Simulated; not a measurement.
# GaRe2Sb3: what a guessed cell relaxes into, part 2 of 4

The task: take a trial cell of GaRe2Sb3 to zero force and stress.

DFT PBE, scalar-relativistic, plane waves, PAW. The steps go on from the part before.

## Step 3: Rough relaxation on the coarse mesh

File input.yaml:

```yaml
crystal:
  lattice:
    - [2.20146378, -7.3940469, 0.0]
    - [2.20146378, 7.3940469, 0.0]
    - [0.0, 0.0, 4.55607318]
  atoms:
    - { symbol: Ga, position: [0.0, 0.0, 0.0] }
    - { symbol: Re, position: [0.125, 0.875, 0.5] }
    - { symbol: Re, position: [0.875, 0.125, 0.5] }
    - { symbol: Sb, position: [0.5, 0.5, 0.5] }
    - { symbol: Sb, position: [0.315, 0.685, 0.0] }
    - { symbol: Sb, position: [0.685, 0.315, 0.0] }
basis:
  ecutwfc: 420
kpoints:
  mp_grid: { grid: [4, 4, 4] }
hamiltonian:
  xc: pbe
scf:
  occupations: { method: gaussian, width: 0.1 }
  lower_state_search: "off"
output:
  forces: true
  stress: true
  eigenvalues: true
relax:
  adjacent_minimum: "off"
  f_tol: 0.04
  max_steps: 70
  cell: { stress_tol: 0.4 }
```

On the command line:

```
$ dft run input.yaml --threads 1 --pin off --max-ram 2560MiB --backend cpu --events-out ev --progress --plain --runs-dir out
```

Standard output:

```text
Warning: RAYON_NUM_THREADS=1 ignored (pool sized by the plan → 1); use --threads N
Engine: dft, x86_64-unknown-linux-gnu
Pseudopotentials: kind: paw
Pseudopotential: Ga, paw, valence charge 13, recommended cutoff 420 eV (normal), Ga.paw
Pseudopotential: Re, paw, valence charge 15, recommended cutoff 420 eV (normal), Re.paw
Pseudopotential: Sb, paw, valence charge 15, recommended cutoff 420 eV (normal), Sb.paw
Functional definition: PBE
  parameter kappa = 0.804
  parameter beta = 0.06672455060314922
  exchange = pbe_x(kappa = kappa, mu = beta*pi^2/3)
  correlation = pbe_c(beta = beta)
Crystal: 6 atoms, lattice volume = 148.325 Å³
Basis set: ecut = 420 eV, 2889 PW (Γ), exchange–correlation on 108×108×64 points (8 copies of the dense FFT grid, shifted against one another)
Bands: 53, of which v1, the nominal top of the filled ones, is band 44 counted from 1 (43 counted from 0)
Symmetry: 8 space group operations
Space group: Cmmm (ITA 65), of the structure as read, at distance tolerance 5.3e-5 Å
k-points: 21 of 64
Non-local potential: Ga, projectors of the file, l = 0: 2, l = 1: 2, l = 2: 3, l = 3: 1
Non-local potential: Re, projectors of the file, l = 0: 3, l = 1: 2, l = 2: 2, l = 3: 1
Non-local potential: Sb, projectors of the file, l = 0: 2, l = 1: 2, l = 2: 2, l = 3: 2
PAW form: soft (Blöchl's): semilocal exchange-correlation on the pseudo side does not see the compensation charge
PAW one-centre angular grid: Ga, 590 points (default); XC on 64 Gauss nodes
PAW one-centre angular grid: Re, 590 points (default); XC on 64 Gauss nodes
PAW one-centre angular grid: Sb, 590 points (default); XC on 64 Gauss nodes
Initial density: superposition of atomic densities (neutral atoms: chi_scale 0, normalization atom), corrected by the library's trained network
Initial wavefunctions: pseudopotential atomic-orbital guess
Functional: x = pbe(κ = 0.804, μ = 0.2195149727645171), c = pbe(β = 0.06672455060314922)
SCF iter   1: F=—  HF=-44965.109512 eV  |F-HF|=—  |Δ(HF+E_count)|=         —  Δρ=5.18e-3  dr2=4.83e-2  ethr=1.77e-3  ⟨swp⟩=6.3  Hψ=3937  notcnv=0
preconditioner: auto → Kerker (q_TF=auto, 2.501 Å⁻¹)  [metal: Δε(μ)=0.028 eV  Ē_g=8.068 eV  σ=0.100 eV  W_gap=0.15  n_scr=38 (ndim 8)  ℏωp=19.8 eV  f_vac=0.000  D(μ)=9.89/eV (n_scr^D=110)]
SCF iter   2: F=—  HF=-44965.106786 eV  |F-HF|=—  |Δ(HF+E_count)|=   2.73e-3  Δρ=2.79e-3  dr2=1.76e-2  ethr=5.49e-5  ⟨swp⟩=2.0  Hψ=1335  notcnv=0
SCF iter   3: F=—  HF=-44965.105561 eV  |F-HF|=—  |Δ(HF+E_count)|=   1.23e-3  Δρ=5.54e-4  dr2=1.43e-3  ethr=2.00e-5  ⟨swp⟩=2.0  Hψ=1270  notcnv=0
SCF iter   4: F=—  HF=-44965.105363 eV  |F-HF|=—  |Δ(HF+E_count)|=   1.98e-4  Δρ=2.83e-4  dr2=1.37e-4  ethr=1.62e-6  ⟨swp⟩=2.0  Hψ=1508  notcnv=0
SCF iter   5: F=—  HF=-44965.105290 eV  |F-HF|=—  |Δ(HF+E_count)|=   7.33e-5  Δρ=1.25e-4  dr2=2.60e-5  ethr=1.55e-7  ⟨swp⟩=2.0  Hψ=1479  notcnv=0
SCF iter   6: F=—  HF=-44965.105251 eV  |F-HF|=—  |Δ(HF+E_count)|=   3.90e-5  Δρ=2.83e-5  dr2=1.89e-6  ethr=2.96e-8  ⟨swp⟩=2.0  Hψ=1509  notcnv=0
SCF iter   7: F=—  HF=-44965.105251 eV  |F-HF|=—  |Δ(HF+E_count)|=   3.65e-8  Δρ=9.04e-6  dr2=2.13e-7  ethr=2.15e-9  ⟨swp⟩=2.0  Hψ=1485  notcnv=0
SCF iter   8: F=-44965.105251 eV  HF=-44965.105251 eV  |F-HF|=6.29e-9  |Δ(HF+E_count)|=   2.10e-8  Δρ=3.18e-6  dr2=2.19e-8  ethr=1.14e-10  ⟨swp⟩=9.0  Hψ=3988  notcnv=0
SCF 1 converged in 8 iterations: F = -44965.105251 eV  dr2 = 2.19e-8
relax step   1: F+E_penalty+E_count = -44965.10525070 eV  Δ(F+E_penalty+E_count) = +0.000e0 eV  max|allowed force component| = 1.482e0 eV/Å  Δτ_max = 0.0000 Å  P = -12.404 GPa  Ω = 148.325 Å³  (8 SCF iters, dr2 threshold 1.00e-7 eV, accepted)
Crystal: 6 atoms, lattice volume = 132.356 Å³
Basis set: ecut = 420 eV, 2571 PW (Γ), exchange–correlation on 108×108×64 points (8 copies of the dense FFT grid, shifted against one another)
Initial density: handed on by an earlier stage of this run
Initial wavefunctions: those handed on with the density
iter 1 solved again at ethr=8.71e-4 eV; its pass at ethr=3.10e-3 eV (dr2=7.66e-1 eV) is discarded
SCF iter   1: F=—  HF=-44966.703614 eV  |F-HF|=—  |Δ(HF+E_count)|=         —  Δρ=1.37e-2  dr2=7.72e-1  ethr=8.71e-4  ⟨swp⟩=1.0  Hψ=5199  notcnv=0
preconditioner: auto → Kerker (q_TF=auto, 2.549 Å⁻¹)  [metal: Δε(μ)=0.009 eV  Ē_g=8.776 eV  σ=0.100 eV  W_gap=0.05  n_scr=38 (ndim 8)  ℏωp=20.9 eV  f_vac=0.000  D(μ)=8.23/eV (n_scr^D=80)]
SCF iter   2: F=—  HF=-44966.622471 eV  |F-HF|=—  |Δ(HF+E_count)|=   8.11e-2  Δρ=7.96e-3  dr2=3.35e-1  ethr=8.71e-4  ⟨swp⟩=1.0  Hψ=1113  notcnv=0
SCF iter   3: F=—  HF=-44966.564408 eV  |F-HF|=—  |Δ(HF+E_count)|=   5.81e-2  Δρ=1.42e-3  dr2=7.01e-3  ethr=3.81e-4  ⟨swp⟩=2.0  Hψ=1532  notcnv=0
SCF iter   4: F=—  HF=-44966.563499 eV  |F-HF|=—  |Δ(HF+E_count)|=   9.08e-4  Δρ=3.89e-4  dr2=6.58e-4  ethr=7.97e-6  ⟨swp⟩=2.0  Hψ=1352  notcnv=0
SCF iter   5: F=—  HF=-44966.563480 eV  |F-HF|=—  |Δ(HF+E_count)|=   1.91e-5  Δρ=2.37e-4  dr2=6.09e-5  ethr=7.47e-7  ⟨swp⟩=2.0  Hψ=1523  notcnv=0
SCF iter   6: F=—  HF=-44966.563395 eV  |F-HF|=—  |Δ(HF+E_count)|=   8.51e-5  Δρ=9.85e-5  dr2=1.81e-5  ethr=6.92e-8  ⟨swp⟩=2.0  Hψ=1497  notcnv=0
SCF iter   7: F=—  HF=-44966.563388 eV  |F-HF|=—  |Δ(HF+E_count)|=   6.89e-6  Δρ=3.56e-5  dr2=3.28e-6  ethr=2.06e-8  ⟨swp⟩=2.0  Hψ=1391  notcnv=0
SCF iter   8: F=-44966.563388 eV  HF=-44966.563388 eV  |F-HF|=7.45e-8  |Δ(HF+E_count)|=   2.16e-7  Δρ=1.07e-5  dr2=2.30e-7  ethr=6.82e-10  ⟨swp⟩=8.5  Hψ=4849  notcnv=0
SCF 2 converged in 8 iterations: F = -44966.563388 eV  dr2 = 2.30e-7
relax step   2: F+E_penalty+E_count = -44966.56338793 eV  Δ(F+E_penalty+E_count) = -1.458e0 eV  max|allowed force component| = 1.035e0 eV/Å  Δτ_max = 0.1226 Å  P = -4.428 GPa  Ω = 132.356 Å³  energy of the carried Pulay correction = +5.512e-3 eV  (8 SCF iters, dr2 threshold 6.00e-7 eV, accepted)
Crystal: 6 atoms, lattice volume = 126.034 Å³
Basis set: ecut = 420 eV, 2453 PW (Γ), exchange–correlation on 108×108×64 points (8 copies of the dense FFT grid, shifted against one another)
iter 1 solved again at ethr=9.84e-4 eV; its pass at ethr=3.10e-3 eV (dr2=8.66e-1 eV) is discarded
SCF iter   1: F=—  HF=-44967.070258 eV  |F-HF|=—  |Δ(HF+E_count)|=         —  Δρ=1.61e-2  dr2=8.66e-1  ethr=9.84e-4  ⟨swp⟩=1.1  Hψ=5797  notcnv=0
preconditioner: auto → Kerker (q_TF=auto, 2.570 Å⁻¹)  [metal: Δε(μ)=0.011 eV  Ē_g=9.215 eV  σ=0.100 eV  W_gap=0.06  n_scr=38 (ndim 8)  ℏωp=21.4 eV  f_vac=0.000  D(μ)=3.60/eV (n_scr^D=26)]
SCF iter   2: F=—  HF=-44966.970038 eV  |F-HF|=—  |Δ(HF+E_count)|=   1.00e-1  Δρ=9.25e-3  dr2=3.74e-1  ethr=9.84e-4  ⟨swp⟩=2.0  Hψ=1216  notcnv=0
SCF iter   3: F=—  HF=-44966.904101 eV  |F-HF|=—  |Δ(HF+E_count)|=   6.59e-2  Δρ=2.68e-3  dr2=1.18e-2  ethr=4.25e-4  ⟨swp⟩=2.4  Hψ=2023  notcnv=0
SCF iter   4: F=—  HF=-44966.898583 eV  |F-HF|=—  |Δ(HF+E_count)|=   5.52e-3  Δρ=1.24e-3  dr2=2.77e-3  ethr=1.34e-5  ⟨swp⟩=3.0  Hψ=1929  notcnv=0  defer=1
SCF iter   5: F=—  HF=-44966.898110 eV  |F-HF|=—  |Δ(HF+E_count)|=   4.73e-4  Δρ=4.19e-4  dr2=5.81e-4  ethr=3.14e-6  ⟨swp⟩=2.0  Hψ=1538  notcnv=0  defer=1
SCF iter   6: F=—  HF=-44966.897986 eV  |F-HF|=—  |Δ(HF+E_count)|=   1.24e-4  Δρ=1.06e-4  dr2=2.97e-5  ethr=6.60e-7  ⟨swp⟩=2.0  Hψ=1733  notcnv=0  defer=1
SCF iter   7: F=—  HF=-44966.897984 eV  |F-HF|=—  |Δ(HF+E_count)|=   2.02e-6  Δρ=3.20e-5  dr2=2.98e-6  ethr=3.37e-8  ⟨swp⟩=2.0  Hψ=1798  notcnv=0  defer=1
SCF iter   8: F=-44966.897984 eV  HF=-44966.897984 eV  |F-HF|=8.80e-8  |Δ(HF+E_count)|=   1.46e-7  Δρ=9.61e-6  dr2=1.65e-7  ethr=6.82e-10  ⟨swp⟩=10.3  Hψ=5917  notcnv=0
SCF 3 converged in 8 iterations: F = -44966.897984 eV  dr2 = 1.65e-7
relax step   3: F+E_penalty+E_count = -44966.89798367 eV  Δ(F+E_penalty+E_count) = -3.346e-1 eV  max|allowed force component| = 9.426e-1 eV/Å  Δτ_max = 0.1789 Å  P = +4.990 GPa  Ω = 126.034 Å³  energy of the carried Pulay correction = +7.872e-3 eV  (8 SCF iters, dr2 threshold 6.00e-7 eV, accepted)
[... from here on, the SCF cycles and remarks between the steps are left out ...]
relax step   4: F+E_penalty+E_count = -44967.07248675 eV  Δ(F+E_penalty+E_count) = -1.745e-1 eV  max|allowed force component| = 2.444e-1 eV/Å  Δτ_max = 0.0518 Å  P = +0.046 GPa  Ω = 128.950 Å³  energy of the carried Pulay correction = +6.770e-3 eV  (8 SCF iters, dr2 threshold 6.00e-7 eV, accepted)
relax step   5: F+E_penalty+E_count = -44967.25202694 eV  Δ(F+E_penalty+E_count) = -1.795e-1 eV  max|allowed force component| = 1.803e-1 eV/Å  Δτ_max = 0.0355 Å  P = -0.105 GPa  Ω = 129.820 Å³  energy of the carried Pulay correction = +6.446e-3 eV  (8 SCF iters, dr2 threshold 6.00e-7 eV, accepted)
relax step   6: F+E_penalty+E_count = -44967.44589468 eV  Δ(F+E_penalty+E_count) = -1.939e-1 eV  max|allowed force component| = 1.235e-1 eV/Å  Δτ_max = 0.0319 Å  P = +0.244 GPa  Ω = 130.099 Å³  energy of the carried Pulay correction = +6.343e-3 eV  (8 SCF iters, dr2 threshold 6.00e-7 eV, accepted)
relax step   7: F+E_penalty+E_count = -44967.65300743 eV  Δ(F+E_penalty+E_count) = -2.071e-1 eV  max|allowed force component| = 4.042e-1 eV/Å  Δτ_max = 0.0134 Å  P = +0.478 GPa  Ω = 129.706 Å³  energy of the carried Pulay correction = +6.488e-3 eV  (7 SCF iters, dr2 threshold 6.00e-7 eV, accepted)
relax step   8: F+E_penalty+E_count = -44968.02223855 eV  Δ(F+E_penalty+E_count) = -3.692e-1 eV  max|allowed force component| = 1.357e0 eV/Å  Δτ_max = 0.0342 Å  P = -0.057 GPa  Ω = 127.473 Å³  energy of the carried Pulay correction = +7.326e-3 eV  (8 SCF iters, dr2 threshold 6.00e-7 eV, accepted)
relax step   9: F+E_penalty+E_count = -44968.40253510 eV  Δ(F+E_penalty+E_count) = -3.803e-1 eV  max|allowed force component| = 2.756e-1 eV/Å  Δτ_max = 0.1011 Å  P = +0.011 GPa  Ω = 123.298 Å³  energy of the carried Pulay correction = +8.928e-3 eV  (8 SCF iters, dr2 threshold 6.00e-7 eV, accepted)
relax step  10: F+E_penalty+E_count = -44968.20892696 eV  Δ(F+E_penalty+E_count) = +1.936e-1 eV  max|allowed force component| = 9.575e-1 eV/Å  Δτ_max = 0.0998 Å  P = -1.016 GPa  Ω = 124.272 Å³  energy of the carried Pulay correction = +8.550e-3 eV  (8 SCF iters, dr2 threshold 6.00e-7 eV, rejected (line search))
relax step  11: F+E_penalty+E_count = -44968.41620613 eV  Δ(F+E_penalty+E_count) = -1.367e-2 eV  max|allowed force component| = 1.273e-1 eV/Å  Δτ_max = 0.0424 Å  P = -0.399 GPa  Ω = 124.625 Å³  energy of the carried Pulay correction = +8.414e-3 eV  (10 SCF iters, accepted)
relax step  12: F+E_penalty+E_count = -44968.42380797 eV  Δ(F+E_penalty+E_count) = -7.602e-3 eV  max|allowed force component| = 3.479e-2 eV/Å  Δτ_max = 0.0225 Å  P = +0.016 GPa  Ω = 123.520 Å³  energy of the carried Pulay correction = +8.842e-3 eV  (7 SCF iters, dr2 threshold 6.00e-7 eV, accepted)
relax step  13: F+E_penalty+E_count = -44968.50953240 eV  Δ(F+E_penalty+E_count) = -8.572e-2 eV  max|allowed force component| = 4.796e-2 eV/Å  Δτ_max = 0.0000 Å  P = +1.098 GPa  Ω = 123.520 Å³  stress off target by 3.30e0 GPa  SCF on the basis re-selected at this cell (its energy is not comparable with the rows above)  (7 SCF iters)
relax step  14: F+E_penalty+E_count = -44968.55893031 eV  Δ(F+E_penalty+E_count) = -4.940e-2 eV  max|allowed force component| = 1.108e-1 eV/Å  Δτ_max = 0.0351 Å  P = -0.304 GPa  Ω = 126.411 Å³  energy of the carried Pulay correction = -1.315e-3 eV  (7 SCF iters, dr2 threshold 6.00e-7 eV, accepted)
relax step  15: F+E_penalty+E_count = -44968.56795451 eV  Δ(F+E_penalty+E_count) = -9.024e-3 eV  max|allowed force component| = 5.992e-2 eV/Å  Δτ_max = 0.0278 Å  P = +0.645 GPa  Ω = 126.842 Å³  energy of the carried Pulay correction = -1.501e-3 eV  (7 SCF iters, dr2 threshold 6.00e-7 eV, accepted)
relax step  16: F+E_penalty+E_count = -44968.56972035 eV  Δ(F+E_penalty+E_count) = -1.766e-3 eV  max|allowed force component| = 1.564e-2 eV/Å  Δτ_max = 0.0051 Å  P = -0.091 GPa  Ω = 127.807 Å³  energy of the carried Pulay correction = -1.935e-3 eV  (5 SCF iters, dr2 threshold 6.00e-7 eV, accepted)
Basis set: ecut = 420 eV, 2503 PW (Γ), exchange–correlation on 144×144×48 points (8 copies of the dense FFT grid, shifted against one another)
iter 1 solved again at ethr=2.09e-7 eV; its pass at ethr=3.10e-3 eV (dr2=1.84e-4 eV) is discarded
SCF iter   1: F=—  HF=-44968.570838 eV  |F-HF|=—  |Δ(HF+E_count)|=         —  Δρ=3.60e-4  dr2=5.14e-6  ethr=2.09e-7  ⟨swp⟩=3.2  Hψ=6815  notcnv=0
preconditioner: auto → LDOS  [metal: Δε(μ)=0.029 eV  Ē_g=9.352 eV  σ=0.100 eV  W_gap=0.16  n_scr=36 (ndim 8)  ℏωp=21.3 eV  f_vac=0.010  D(μ)=4.94/eV (n_scr^D=44)  β→1.0]
SCF iter   2: F=—  HF=-44968.571865 eV  |F-HF|=—  |Δ(HF+E_count)|=   1.03e-3  Δρ=1.45e-5  dr2=3.37e-7  ethr=5.85e-9  ⟨swp⟩=2.0  Hψ=2031  notcnv=0
SCF iter   3: F=—  HF=-44968.571865 eV  |F-HF|=—  |Δ(HF+E_count)|=   2.29e-8  Δρ=7.72e-6  dr2=1.75e-7  ethr=3.83e-10  ⟨swp⟩=2.0  Hψ=2036  notcnv=0
SCF iter   4: F=—  HF=-44968.571865 eV  |F-HF|=—  |Δ(HF+E_count)|=   3.09e-8  Δρ=3.15e-6  dr2=1.47e-8  ethr=1.98e-10  ⟨swp⟩=2.0  Hψ=1472  notcnv=0
SCF iter   5: F=-44968.571865 eV  HF=-44968.571865 eV  |F-HF|=2.01e-9  |Δ(HF+E_count)|=   2.90e-9  Δρ=8.29e-7  dr2=1.50e-9  ethr=4.36e-12  ⟨swp⟩=5.5  Hψ=3788  notcnv=0
SCF 17 converged in 5 iterations: F = -44968.571865 eV  dr2 = 1.50e-9
relax step  17: F+E_penalty+E_count = -44968.57186541 eV  Δ(F+E_penalty+E_count) = -2.145e-3 eV  max|allowed force component| = 1.561e-2 eV/Å  Δτ_max = 0.0000 Å  P = -0.088 GPa  Ω = 127.807 Å³  stress off target by 1.30e-1 GPa  SCF on the basis re-selected at this cell (its energy is not comparable with the rows above)  (5 SCF iters)
basis re-selected at this cell: Δ(F+E_penalty+E_count) = -2.145e-3 eV, ΔP = +0.003 GPa vs the last step (what re-selecting the basis moved, of the pressure what is left beyond the Pulay correction that the steps carried, after the strain that the cell walked since its last selection, with what the two solves' SCF thresholds leave and, on support functions, any second-order correction that the steps lacked; it is no measure of the basis error at this ecutwfc). The dense FFT grid was sized anew with the basis: this SCF ran on 72×72×24 points, the steps before it on 64×64×24, so part of this shift can come from that change (see relax.cell in the input reference). This SCF's stress stands 1.30e-1 GPa from its target on what of the cell is left free (relax.cell.stress_tol is 4.00e-1 GPa) and its largest allowed force component is 1.56e-2 eV/Å (relax.f_tol is 4.00e-2 eV/Å): within both
SCF converged after 5 iterations
Free energy (F): -44968.571865 eV
Harris-Foulkes:  -44968.571865 eV  (|F-HF|=2.01e-9)
Internal energy: -44968.547162 eV  (E = F + TS)
E sigma→0 (E₀):  -44968.559513 eV
Entropy (-TS):   -0.024704 eV (-4.117 meV/atom)
Fermi energy:    14.078365 eV
--- Per-component energies (eV) ---
  E_band       = -730.255079
  E_kinetic    = 1817.051426
  E_local      = -9630.111004  (includes V_loc(G=0)·N_el)
  E_nonlocal   = 1620.633484
  E_hartree    = 4301.212936
  E_xc         = -1289.473591
  E_vxc        = -951.985546  (∫ρ·V_xc dr)
  E_paw        = -33038.237983  (= ΣΔE_a)
  E_vpaw       = -2188.266893  (= ΣTr[D̂ρ^β])
  E_aug_tail   = -0.000264  (compensation charges beyond the density's cutoff)
  E_ewald      = -8749.622165
  E_smearing   = -0.024704  (= −TS)
  E_closure    = -0.000000  (closes the sum)
  Σ components = -44968.571865   (vs F -44968.571865, Δ=0.00e0)
--- Forces (eV/Å), atoms counted from 1 ---
  atom   1  Ga     0.00000000     0.00000000     0.00000000
  atom   2  Re     0.00000000    -0.00170423     0.00000000
  atom   3  Re     0.00000000     0.00170423     0.00000000
  atom   4  Sb    -0.00000000     0.00000000     0.00000000
  atom   5  Sb     0.00000000    -0.01561261     0.00000000
  atom   6  Sb     0.00000000     0.01561261     0.00000000
  max |Σ_I F_I| component: 1.26e-29 eV/Å
--- Stress (GPa, compression-positive) ---
       -0.039219       0.000000       0.000000
        0.000000      -0.094193       0.000000
        0.000000       0.000000      -0.130345
  P = ⅓ Tr σ = -0.0879 GPa (-0.879 kbar)
--- Band table (eV; the first three rows and the last of 21) ---
  k-point 0: bands = ["-65.4666", "-65.4665", "-27.4246", "-27.4238", "-27.3819", "-27.3818", "-27.3471", "-27.3408", "-15.4055", "-15.4014", "-15.3065", "-15.3036", "-15.2756", "-14.7258", "-14.7135", "-14.6860", "-14.6793", "-14.6636", "-14.6635", "-14.6611", "-14.6582", "-14.6508", "-14.6390", "-1.1105", "-1.0530", "-1.0337", "-0.9117", "-0.9105", "0.9248", "3.4953", "3.5788", "9.1580", "9.5496", "9.6306", "10.2535", "11.0582", "11.8457", "11.8970", "12.5248", "12.8859", "13.5204", "13.5305", "13.9070", "13.9120", "14.6402", "14.8634", "15.7945", "16.5237", "17.3295", "17.6446", "17.9915", "18.0728", "19.5009"]
  k-point 1: bands = ["-65.4657", "-65.4656", "-27.4216", "-27.4209", "-27.4167", "-27.4163", "-27.3432", "-27.3377", "-15.4146", "-15.3760", "-15.3053", "-15.2914", "-15.2854", "-14.6973", "-14.6957", "-14.6893", "-14.6838", "-14.6716", "-14.6684", "-14.6639", "-14.6545", "-14.6471", "-14.6398", "-1.1165", "-1.0924", "-0.9336", "-0.9325", "-0.9104", "1.6639", "4.1114", "4.4027", "8.1364", "9.3345", "10.2430", "10.2942", "11.1607", "11.1950", "11.7823", "11.9408", "12.3603", "12.7116", "13.0765", "13.1135", "14.4597", "14.5165", "14.9542", "15.1743", "16.3106", "16.3876", "16.8803", "17.6234", "19.2473", "19.8273"]
  k-point 2: bands = ["-65.4648", "-65.4648", "-27.4513", "-27.4505", "-27.4187", "-27.4181", "-27.3394", "-27.3345", "-15.4238", "-15.3565", "-15.3040", "-15.2951", "-15.2732", "-14.7065", "-14.6990", "-14.6786", "-14.6756", "-14.6734", "-14.6654", "-14.6651", "-14.6409", "-14.6396", "-14.6377", "-1.1775", "-1.0751", "-0.9536", "-0.9103", "-0.8496", "3.2912", "4.8217", "5.5073", "5.8851", "8.2422", "8.9697", "10.8211", "11.2726", "11.3841", "11.4384", "11.9460", "12.4088", "12.8307", "13.2255", "13.3587", "14.1114", "15.1652", "15.4546", "15.7365", "16.1335", "16.2759", "16.5911", "16.8149", "17.3849", "18.5752"]
  k-point 20: bands = ["-65.4648", "-65.4648", "-27.4513", "-27.4505", "-27.4187", "-27.4181", "-27.3394", "-27.3346", "-15.4238", "-15.3565", "-15.3040", "-15.2951", "-15.2732", "-14.7067", "-14.6987", "-14.6786", "-14.6756", "-14.6732", "-14.6657", "-14.6651", "-14.6409", "-14.6397", "-14.6376", "-1.1775", "-1.0751", "-0.9537", "-0.9103", "-0.8496", "3.2953", "4.9870", "5.1362", "6.1350", "7.9685", "9.4691", "10.5718", "11.1696", "11.4320", "11.5076", "11.8704", "12.3920", "12.7055", "13.2526", "13.3289", "13.9650", "15.5168", "15.5617", "15.7355", "15.8642", "16.2022", "16.6872", "17.5322", "18.0226", "18.0637"]
--- Relaxed structure (15 steps of the walk, 14 accepted, 2 SCFs on fresh bases) ---
  F+E_penalty+E_count = -44968.57186541 eV   max|allowed force component| = 1.561e-2 eV/Å   (the final SCF, on the basis selected at the relaxed cell)
  cell:  # Å, volume = 127.8068 Å³
    - [1.9716589948725751, -9.501030727170447, 0.0]
    - [1.9716589948725751, 9.501030727170447, 0.0]
    - [0.0, 0.0, 3.4113108047675818]
  atoms:
    - { symbol: Ga, position: [3.5191624412947813e-19, -3.5191624412947784e-19, 0.0] }
    - { symbol: Re, position: [0.10854921785365507, 0.8914507821463449, 0.4999999999999999] }
    - { symbol: Re, position: [0.8914507821463449, 0.10854921785365507, 0.4999999999999999] }
    - { symbol: Sb, position: [0.5, 0.5, 0.4999999999999999] }
    - { symbol: Sb, position: [0.3271831665735575, 0.6728168334264425, 0.0] }
    - { symbol: Sb, position: [0.6728168334264425, 0.3271831665735575, 0.0] }
```

Run time: 3.2 min. Hardware: 1 thread of Intel Xeon Platinum 8259CL at 2.50GHz (Skylake/Cascade Lake), shared host; peak memory 0.64 GiB.

Relaxation path:

| step | E - E(step 1) (eV/cell) | largest force component (eV/Å) | pressure (GPa) | volume (Å³) |
| --- | --- | --- | --- | --- |
| 1 | 0.0000 | 1.4824 | -12.40 | 148.33 |
| 2 | -1.4581 | 1.0346 | -4.43 | 132.36 |
| 3 | -1.7927 | 0.9426 | 4.99 | 126.03 |
| 4 | -1.9672 | 0.2444 | 0.05 | 128.95 |
| 5 | -2.1468 | 0.1803 | -0.11 | 129.82 |
| 6 | -2.3406 | 0.1235 | 0.24 | 130.10 |
| 7 | -2.5478 | 0.4042 | 0.48 | 129.71 |
| 8 | -2.9170 | 1.3573 | -0.06 | 127.47 |
| 9 | -3.2973 | 0.2756 | 0.01 | 123.30 |
| 10 | -3.1037 | 0.9575 | -1.02 | 124.27 |
| 11 | -3.3110 | 0.1273 | -0.40 | 124.62 |
| 12 | -3.3186 | 0.0348 | 0.02 | 123.52 |
| 13 | -3.4043 | 0.0480 | 1.10 | 123.52 |
| 14 | -3.4537 | 0.1108 | -0.30 | 126.41 |
| 15 | -3.4627 | 0.0599 | 0.64 | 126.84 |
| 16 | -3.4645 | 0.0156 | -0.09 | 127.81 |
| 17 | -3.4666 | 0.0156 | -0.09 | 127.81 |

Step 1 is the start. Steps 13, 17 each repeat the geometry before them on a plane-wave basis chosen anew, so the energy can jump there without any move. Step 10 was tried and not accepted.

Lengths and angles in the start's conventional setting:

|  | before | after | change |
| --- | --- | --- | --- |
| a (Å) | 4.403 | 3.943 | -10.4 % |
| b (Å) | 14.788 | 19.002 | +28.5 % |
| c (Å) | 4.556 | 3.411 | -25.1 % |
| volume (Å³/atom) | 24.72 | 21.30 | -13.8 % |
| shortest distance (Å) | 2.875 | 2.607 | -9.3 % |
| space group (0.01 Å) | Cmmm | Cmmm | same |

The run keeps the 8 symmetry operations of the start, so it could not have lowered the symmetry.

(Part 2 of 4 ends here.)
